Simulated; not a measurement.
# Y2ZnAs2, relaxed

The start is Y2ZnAs2, a borrowed structure type, volume estimated. Where does it settle when we relax cell and atoms, and what is it like there?

All numbers below are computed with an electronic-structure code (DFT, r2SCAN, no spin polarisation, plane waves, PAW).

**1. The cell**

Symmetry: Ibam, No. 72, orthorhombic system. The conventional cell has a = 6.416 Å, b = 12.499 Å, c = 6.102 Å, α = 90.00°, β = 90.00°, γ = 90.00°. Y (site symmetry m) is surrounded by 2 Zn at 3.03 Å and 6 As at 3.15 to 3.28 Å. Around As (site symmetry m) lie 2 Zn at 2.42 Å and 6 Y at 3.15 to 3.28 Å. Zn (site symmetry 222) is surrounded by 4 As at 2.42 Å.

The coordinates stand in the input below.

The first density is read from a saved solution for the starting cell.

**2. The relaxation**

Contents of input.yaml:

```yaml
crystal:
  lattice:
    - [0.0, 0.0, 6.101755]
    - [6.249612, -3.208062, 3.050878]
    - [6.249612, 3.208062, -3.050878]
  atoms:
    - { symbol: "Y", position: [0.30525, 0.05533, 0.66583] }
    - { symbol: "Y", position: [0.69475, 0.94467, 0.33417] }
    - { symbol: "Y", position: [0.19475, 0.66583, 0.05533] }
    - { symbol: "Y", position: [0.80525, 0.33417, 0.94467] }
    - { symbol: As, position: [0.2974, 0.81087, 0.40567] }
    - { symbol: As, position: [0.7026, 0.18913, 0.59433] }
    - { symbol: As, position: [0.2026, 0.40567, 0.81087] }
    - { symbol: As, position: [0.7974, 0.59433, 0.18913] }
    - { symbol: Zn, position: [0.25, 0.5, 0.5] }
    - { symbol: Zn, position: [0.75, 0.5, 0.5] }
  symmetry: { tolerance: 0.0003 }
kpoints:
  mp_grid: { grid: [4, 4, 4], shift: [0, 0, 0] }
magnetization:
  spin_polarized: false
scf:
  occupations: { method: cold, width: 0.0134 }
  lower_state_search: "off"
hamiltonian:
  pseudopotentials: { kind: paw }
  xc: r2scan
basis:
  ecutwfc: 500
  fft_grid_basis: typed
relax:
  max_steps: 60
  cell: { p_target: 0.0 }
  f_tol: 0.03
output:
  forces: true
  stress: true
  eigenvalues: true
  bader: true
  populations: true
  elf: true
  write_potential: true
  volumetric_format: npy
  dos:
    e_range: [-12, 8]
    de: 0.05
    projected: { site_lists: { As: [As], "Y": ["Y"], Zn: [Zn] } }
checkpoint:
  read: saved_state
```

Run with:

```sh
$ dft run input.yaml --threads 2 --pin off --max-ram 2560MiB --backend cpu --events-out ev --progress --plain --runs-dir out
```

What it wrote:

```text
Warning: RAYON_NUM_THREADS=2 ignored (pool sized by the plan → 2); use --threads N
Engine: dft, aarch64-unknown-linux-gnu
Pseudopotentials: kind: paw
Pseudopotential: Y, paw, valence charge 11, recommended cutoff 500 eV (meta_gga), Y.paw
Pseudopotential: As, paw, valence charge 15, recommended cutoff 500 eV (meta_gga), As.paw
Pseudopotential: Zn, paw, valence charge 12, recommended cutoff 500 eV (meta_gga), Zn.paw
Functional definition: r2SCAN
  parameter k0 = 0.174
  parameter k1 = 0.065
  parameter a1 = 4.9479
  exchange = r2scan_x(k0 = k0, k1 = k1, a1 = a1)
  correlation = r2scan_c
Crystal: 10 atoms, lattice volume = 244.670 Å³
Basis set: ecut = 500 eV, 6187 PW (Γ), exchange–correlation on 180×240×240 points (64 copies of the dense FFT grid, shifted against one another)
Bands: 77, of which v1, the nominal top of the filled ones, is band 64 counted from 1 (63 counted from 0)
Symmetry: 8 space group operations
Space group: Ibam (ITA 72), of the structure as read, at distance tolerance 1.9e-3 Å
k-points: 18 of 64
Non-local potential: Y, projectors of the file, l = 0: 3, l = 1: 2, l = 2: 2, l = 3: 1
Non-local potential: As, projectors of the file, l = 0: 2, l = 1: 2, l = 2: 3, l = 3: 1
Non-local potential: Zn, projectors of the file, l = 0: 2, l = 1: 2, l = 2: 3, l = 3: 1
PAW form: soft (Blöchl's): semilocal exchange-correlation on the pseudo side does not see the compensation charge
PAW frozen core: Y, regenerated for the run's functional (the file was generated under x = pbe(κ = 0.804, μ = 0.2195149727645171), c = pbe(β = 0.06672455060314922))
PAW frozen core: As, regenerated for the run's functional (the file was generated under x = pbe(κ = 0.804, μ = 0.2195149727645171), c = pbe(β = 0.06672455060314922))
PAW frozen core: Zn, regenerated for the run's functional (the file was generated under x = pbe(κ = 0.804, μ = 0.2195149727645171), c = pbe(β = 0.06672455060314922))
PAW one-centre angular grid: Y, 590 points (default); XC on 160 Gauss nodes
PAW one-centre angular grid: As, 590 points (default); XC on 160 Gauss nodes
PAW one-centre angular grid: Zn, 590 points (default); XC on 261 of its mesh's 2673 points in the sphere
Initial density: read from a saved state, or passed on in memory by an earlier SCF of this step, an earlier step, the calling program or the single point that the run made first
Initial wavefunctions: pseudopotential atomic-orbital guess
Functional: x = r2scan, c = r2scan; τ floored in thin density (d = 2e-4 eV/Å³)
iter 1 solved again at ethr=8.83e-7 eV; its pass at ethr=3.10e-3 eV (dr2=1.13e-3 eV) is discarded
SCF iter   1: F=—  HF=-41557.356895 eV  |F-HF|=—  |Δ(HF+E_count)|=         —  Δρ=8.84e-4  dr2=1.23e-3  dr2_τ=3.07e-4  ethr=8.83e-7  ⟨swp⟩=3.4  Hψ=8505  notcnv=0
preconditioner: auto → Kerker (q_TF=auto, 2.449 Å⁻¹)  [metal: Δε(μ)=0.006 eV  Ē_g=8.250 eV  σ=0.013 eV  W_gap=0.32  n_scr=60 (ndim 8)  ℏωp=17.8 eV  f_vac=0.000  D(μ)=17.95/eV (n_scr^D=198)]
SCF iter   2: F=—  HF=-41557.359753 eV  |F-HF|=—  |Δ(HF+E_count)|=   2.86e-3  S|Δr|=    0.00e0  Δρ=5.40e-4  dr2=5.95e-4  dr2_τ=4.83e-5  ethr=8.83e-7  ⟨swp⟩=2.0  Hψ=2268  notcnv=0
SCF iter   3: F=—  HF=-41557.360603 eV  |F-HF|=—  |Δ(HF+E_count)|=   8.50e-4  S|Δr|=    0.00e0  Δρ=2.50e-4  dr2=1.12e-4  dr2_τ=2.81e-6  ethr=4.65e-7  ⟨swp⟩=2.1  Hψ=2339  notcnv=0
SCF iter   4: F=—  HF=-41557.360562 eV  |F-HF|=—  |Δ(HF+E_count)|=   4.10e-5  S|Δr|=    0.00e0  Δρ=1.26e-4  dr2=2.56e-5  dr2_τ=3.27e-6  ethr=8.79e-8  ⟨swp⟩=2.0  Hψ=1894  notcnv=0
SCF iter   5: F=—  HF=-41557.360607 eV  |F-HF|=—  |Δ(HF+E_count)|=   4.48e-5  S|Δr|=    0.00e0  Δρ=4.76e-5  dr2=5.07e-6  dr2_τ=4.08e-7  ethr=2.00e-8  ⟨swp⟩=2.0  Hψ=1895  notcnv=0
SCF iter   6: F=—  HF=-41557.360618 eV  |F-HF|=—  |Δ(HF+E_count)|=   1.10e-5  S|Δr|=    0.00e0  Δρ=1.36e-5  dr2=5.50e-7  dr2_τ=1.29e-8  ethr=3.96e-9  ⟨swp⟩=2.0  Hψ=2111  notcnv=0
SCF iter   7: F=—  HF=-41557.360619 eV  |F-HF|=—  |Δ(HF+E_count)|=   7.93e-7  S|Δr|=    0.00e0  Δρ=6.18e-6  dr2=1.42e-7  dr2_τ=2.71e-9  ethr=4.30e-10  ⟨swp⟩=2.0  Hψ=2471  notcnv=0
SCF iter   8: F=-41557.360619 eV  HF=-41557.360619 eV  |F-HF|=1.62e-8  |Δ(HF+E_count)|=   2.32e-8  S|Δr|=    0.00e0  Δρ=3.00e-6  dr2=3.41e-8  dr2_τ=3.99e-10  ethr=7.81e-11  ⟨swp⟩=8.3  Hψ=8500  notcnv=0
SCF 1 converged in 8 iterations: F = -41557.360619 eV  dr2 = 3.41e-8
relax step   1: F+E_penalty+E_count = -41557.36061879 eV  Δ(F+E_penalty+E_count) = +0.000e0 eV  max|allowed force component| = 1.566e0 eV/Å  Δτ_max = 0.0000 Å  P = -4.365 GPa  Ω = 244.670 Å³  (8 SCF iters, dr2 threshold 1.00e-7 eV, accepted)
Crystal: 10 atoms, lattice volume = 218.323 Å³
Basis set: ecut = 500 eV, 5581 PW (Γ), exchange–correlation on 180×240×240 points (64 copies of the dense FFT grid, shifted against one another)
Initial density: handed on by an earlier stage of this run
Initial wavefunctions: those handed on with the density
iter 1 solved again at ethr=4.04e-4 eV; its pass at ethr=3.10e-3 eV (dr2=5.18e-1 eV) is discarded
SCF iter   1: F=—  HF=-41558.544709 eV  |F-HF|=—  |Δ(HF+E_count)|=         —  Δρ=1.18e-2  dr2=5.18e-1  dr2_τ=1.18e0  ethr=4.04e-4  ⟨swp⟩=3.3  Hψ=6637  notcnv=0  defer=1
preconditioner: auto → Resta (q_TF=auto, 2.496 Å⁻¹)  ε∞=6.0  [insulator: Δε(μ)=0.025 eV  Ē_g=8.437 eV  σ=0.013 eV  W_gap=0.93  n_scr=60 (ndim 8)  ℏωp=18.8 eV  f_vac=0.000  D(μ)=5.41/eV (n_scr^D=36)  ε∞_Penn≈6.0]
SCF iter   2: F=—  HF=-41558.971013 eV  |F-HF|=—  |Δ(HF+E_count)|=   4.26e-1  S|Δr|=    0.00e0  Δρ=6.88e-3  dr2=1.09e-1  dr2_τ=4.33e-3  ethr=4.04e-4  ⟨swp⟩=3.6  Hψ=3013  notcnv=0
SCF iter   3: F=—  HF=-41558.967851 eV  |F-HF|=—  |Δ(HF+E_count)|=   3.16e-3  S|Δr|=    0.00e0  Δρ=3.17e-3  dr2=1.89e-2  dr2_τ=5.28e-4  ethr=8.51e-5  ⟨swp⟩=3.1  Hψ=2256  notcnv=0  defer=118
SCF iter   4: F=—  HF=-41558.966056 eV  |F-HF|=—  |Δ(HF+E_count)|=   1.80e-3  S|Δr|=    0.00e0  Δρ=1.37e-3  dr2=3.00e-3  dr2_τ=1.10e-4  ethr=1.48e-5  ⟨swp⟩=3.3  Hψ=2005  notcnv=0  defer=118
SCF iter   5: F=—  HF=-41558.966536 eV  |F-HF|=—  |Δ(HF+E_count)|=   4.81e-4  S|Δr|=    0.00e0  Δρ=4.88e-4  dr2=5.70e-4  dr2_τ=1.35e-5  ethr=2.34e-6  ⟨swp⟩=2.2  Hψ=2075  notcnv=0  defer=118
SCF iter   6: F=—  HF=-41558.967088 eV  |F-HF|=—  |Δ(HF+E_count)|=   5.52e-4  S|Δr|=    0.00e0  Δρ=2.18e-4  dr2=1.34e-4  dr2_τ=2.66e-6  ethr=4.46e-7  ⟨swp⟩=3.0  Hψ=2466  notcnv=0  defer=118
SCF iter   7: F=—  HF=-41558.967266 eV  |F-HF|=—  |Δ(HF+E_count)|=   1.79e-4  S|Δr|=    0.00e0  Δρ=8.34e-5  dr2=1.97e-5  dr2_τ=4.01e-7  ethr=1.05e-7  ⟨swp⟩=2.4  Hψ=2524  notcnv=0  defer=118
SCF iter   8: F=—  HF=-41558.967294 eV  |F-HF|=—  |Δ(HF+E_count)|=   2.71e-5  S|Δr|=    0.00e0  Δρ=3.08e-5  dr2=2.60e-6  dr2_τ=5.49e-8  ethr=1.54e-8  ⟨swp⟩=2.0  Hψ=1994  notcnv=0  defer=118
SCF iter   9: F=-41558.967298 eV  HF=-41558.967298 eV  |F-HF|=2.36e-7  |Δ(HF+E_count)|=   4.20e-6  S|Δr|=    0.00e0  Δρ=1.14e-5  dr2=3.89e-7  dr2_τ=4.38e-9  ethr=7.81e-10  ⟨swp⟩=16.7  Hψ=14473  notcnv=0
the search or the solves at the SCF's close seem to have found levels that the self-consistency loop had missed (the run counts 1). By its estimate they hold under 1e-12 electrons; where the run keeps them, the occupations were computed again with them
SCF 2 converged in 9 iterations: F = -41558.967298 eV  dr2 = 3.89e-7
relax step   2: F+E_penalty+E_count = -41558.96729795 eV  Δ(F+E_penalty+E_count) = -1.607e0 eV  max|allowed force component| = 4.938e-1 eV/Å  Δτ_max = 0.1988 Å  P = +1.415 GPa  Ω = 218.323 Å³  energy of the carried Pulay correction = +4.779e-3 eV  (9 SCF iters, dr2 threshold 1.00e-6 eV, accepted)
Crystal: 10 atoms, lattice volume = 220.438 Å³
Basis set: ecut = 500 eV, 5631 PW (Γ), exchange–correlation on 180×240×240 points (64 copies of the dense FFT grid, shifted against one another)
iter 1 solved again at ethr=3.45e-4 eV; its pass at ethr=3.10e-3 eV (dr2=4.41e-1 eV) is discarded
SCF iter   1: F=—  HF=-41558.688187 eV  |F-HF|=—  |Δ(HF+E_count)|=         —  Δρ=9.85e-3  dr2=4.45e-1  dr2_τ=3.76e0  ethr=3.45e-4  ⟨swp⟩=3.9  Hψ=7662  notcnv=0  defer=1
preconditioner: auto → Kerker (q_TF=auto, 2.492 Å⁻¹)  [metal: Δε(μ)=0.007 eV  Ē_g=8.638 eV  σ=0.013 eV  W_gap=0.38  n_scr=60 (ndim 8)  ℏωp=18.7 eV  f_vac=0.000  D(μ)=14.86/eV (n_scr^D=174)]
SCF iter   2: F=—  HF=-41559.212109 eV  |F-HF|=—  |Δ(HF+E_count)|=   5.24e-1  S|Δr|=    0.00e0  Δρ=5.90e-3  dr2=1.53e-1  dr2_τ=3.06e-3  ethr=3.45e-4  ⟨swp⟩=3.3  Hψ=3012  notcnv=0  defer=3
preconditioner: auto → Resta (q_TF=auto, 2.492 Å⁻¹)  ε∞=5.7  [insulator: Δε(μ)=0.014 eV  Ē_g=8.629 eV  σ=0.013 eV  W_gap=0.59  n_scr=60 (ndim 8)  ℏωp=18.7 eV  f_vac=0.000  D(μ)=17.41/eV (n_scr^D=202)  ε∞_Penn≈5.7]
SCF iter   3: F=—  HF=-41559.186721 eV  |F-HF|=—  |Δ(HF+E_count)|=   2.54e-2  S|Δr|=    0.00e0  Δρ=2.48e-3  dr2=2.00e-2  dr2_τ=2.15e-3  ethr=1.19e-4  ⟨swp⟩=4.0  Hψ=2383  notcnv=0  defer=3
SCF iter   4: F=—  HF=-41559.182521 eV  |F-HF|=—  |Δ(HF+E_count)|=   4.20e-3  S|Δr|=    0.00e0  Δρ=1.32e-3  dr2=5.31e-3  dr2_τ=4.22e-4  ethr=1.56e-5  ⟨swp⟩=4.0  Hψ=3323  notcnv=0  defer=3
SCF iter   5: F=—  HF=-41559.182036 eV  |F-HF|=—  |Δ(HF+E_count)|=   4.86e-4  S|Δr|=    0.00e0  Δρ=7.37e-4  dr2=1.77e-3  dr2_τ=5.45e-5  ethr=4.15e-6  ⟨swp⟩=3.1  Hψ=2381  notcnv=0  defer=38
SCF iter   6: F=—  HF=-41559.182045 eV  |F-HF|=—  |Δ(HF+E_count)|=   9.18e-6  S|Δr|=    0.00e0  Δρ=1.71e-4  dr2=4.79e-5  dr2_τ=4.64e-6  ethr=1.39e-6  ⟨swp⟩=2.0  Hψ=2354  notcnv=0  defer=38
SCF iter   7: F=—  HF=-41559.182038 eV  |F-HF|=—  |Δ(HF+E_count)|=   7.57e-6  S|Δr|=    0.00e0  Δρ=9.15e-5  dr2=1.77e-5  dr2_τ=7.80e-7  ethr=3.75e-8  ⟨swp⟩=2.6  Hψ=2623  notcnv=0  defer=38
SCF iter   8: F=—  HF=-41559.182045 eV  |F-HF|=—  |Δ(HF+E_count)|=   7.56e-6  S|Δr|=    0.00e0  Δρ=2.64e-5  dr2=1.65e-6  dr2_τ=7.84e-8  ethr=1.38e-8  ⟨swp⟩=2.0  Hψ=2437  notcnv=0  defer=38
SCF iter   9: F=-41559.182047 eV  HF=-41559.182046 eV  |F-HF|=1.08e-7  |Δ(HF+E_count)|=   1.39e-6  S|Δr|=    0.00e0  Δρ=5.73e-6  dr2=8.63e-8  dr2_τ=3.62e-9  ethr=7.81e-10  ⟨swp⟩=15.2  Hψ=13744  notcnv=0
SCF 3 converged in 9 iterations: F = -41559.182047 eV  dr2 = 8.63e-8
  Residual-converged pass: ⟨swp⟩=1.0  Hψ=1458  notcnv=0  max |occ|·‖R‖ = 7.0e-9 eV (tolerance 1.0e-8 eV)  dr2=8.63e-8  dr2_τ=3.62e-9  dr2_onsite=4.27e-9  max |Δocc| = 1.3e-10
relax step   3: F+E_penalty+E_count = -41559.18204658 eV  Δ(F+E_penalty+E_count) = -2.147e-1 eV  max|allowed force component| = 1.863e-1 eV/Å  Δτ_max = 0.1520 Å  P = +0.352 GPa  Ω = 220.438 Å³  energy of the carried Pulay correction = +4.375e-3 eV  (9 SCF iters, dr2 threshold 1.00e-6 eV, accepted)
[... 14 lines left out ...]
relax step   4: F+E_penalty+E_count = -41559.21721725 eV  Δ(F+E_penalty+E_count) = -3.517e-2 eV  max|allowed force component| = 5.787e-2 eV/Å  Δτ_max = 0.0502 Å  P = +0.447 GPa  Ω = 220.602 Å³  energy of the carried Pulay correction = +4.344e-3 eV  (8 SCF iters, dr2 threshold 1.00e-6 eV, accepted)
[... 12 lines left out ...]
relax step   5: F+E_penalty+E_count = -41559.22126371 eV  Δ(F+E_penalty+E_count) = -4.046e-3 eV  max|allowed force component| = 2.216e-2 eV/Å  Δτ_max = 0.0097 Å  P = -0.098 GPa  Ω = 222.040 Å³  energy of the carried Pulay correction = +4.072e-3 eV  (7 SCF iters, dr2 threshold 8.47e-7 eV, accepted)
[... 11 lines left out ...]
relax step   6: F+E_penalty+E_count = -41559.22214354 eV  Δ(F+E_penalty+E_count) = -8.798e-4 eV  max|allowed force component| = 2.310e-2 eV/Å  Δτ_max = 0.0122 Å  P = -0.029 GPa  Ω = 221.903 Å³  energy of the carried Pulay correction = +4.098e-3 eV  (7 SCF iters, dr2 threshold 6.80e-8 eV, accepted)
[... 12 lines left out ...]
relax step   7: F+E_penalty+E_count = -41559.22226619 eV  Δ(F+E_penalty+E_count) = -1.227e-4 eV  max|allowed force component| = 1.310e-2 eV/Å  Δτ_max = 0.0064 Å  P = +0.080 GPa  Ω = 221.627 Å³  energy of the carried Pulay correction = +4.150e-3 eV  (8 SCF iters, dr2 threshold 1.06e-8 eV, accepted)
[... 11 lines left out ...]
```

(Part 1 of 2 ends here.)

The run behind this (10 atoms in its input) took 6 min on 2 threads of Arm Neoverse V1, with a peak memory of 1.6 GiB. The host was shared with other jobs. The program was a development build.
